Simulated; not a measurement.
This script drives the program's Python interface.

The script, `deck.py`:
```python
# -*- coding: utf-8 -*-
"""CF2NOSi through the session interface."""

import dft as az

DECK = """
crystal:
  periodic: [false, false, false]
  atoms:
    - { symbol: O, position_ang: [1.6564, -1.7503, 1.3293] }
    - { symbol: C, position_ang: [0.7695, -1.1861, 0.6762] }
    - { symbol: "N", position_ang: [-0.0935, -0.6726, 0.0249] }
    - { symbol: Si, position_ang: [-0.8868, 0.5893, -0.737] }
    - { symbol: F, position_ang: [0.0374, 1.3404, -1.7426] }
    - { symbol: F, position_ang: [-1.4409, 1.6153, 0.4031] }
magnetization:
  spin_polarized: true
  initial_magnetization: 1
basis:
  gaussian:
    orbitals: def2-SVP
    point_charges: [{ charge: 1.0, position_ang: [0.0, 0.0, 4.83] }]
hamiltonian:
  xc: { name: B97M-V }
"""

session = az.Session.from_yaml(DECK)
data = session.plan(threads=1).execute().report

print("reference energy %16.6f eV" % data["reference_energy_ev"])
print("total energy     %16.6f eV" % data["free_energy_ev"])
print("occupied orbitals outside the frozen core (up, down):", data["n_occupied"], " frozen:", data["n_frozen"], " virtual:", data["n_virtual"])
symbols = ["O", "C", "N", "Si", "F", "F"]
```

It is started by `python deck.py`. Estimate its wall time and peak memory on 1 thread of Arm Neoverse N1 (shared host).

It took about 25 s, with a peak of 0.31 GiB, for 1 run of the engine.

```console
$ python deck.py
reference energy    -17872.146203 eV
total energy        -17872.146203 eV
occupied orbitals outside the frozen core (up, down): [27, 26]  frozen: 0  virtual: [61, 62]
```

The settings weren't tested for convergence. The geometry is a force-field or estimated start, not a minimum of this method, and the basis set is short of its limit. The run takes the species as open-shell (spin multiplicity 2), which needn't be its ground state. External point charges are part of this input, so the results are those of the molecule in their field.
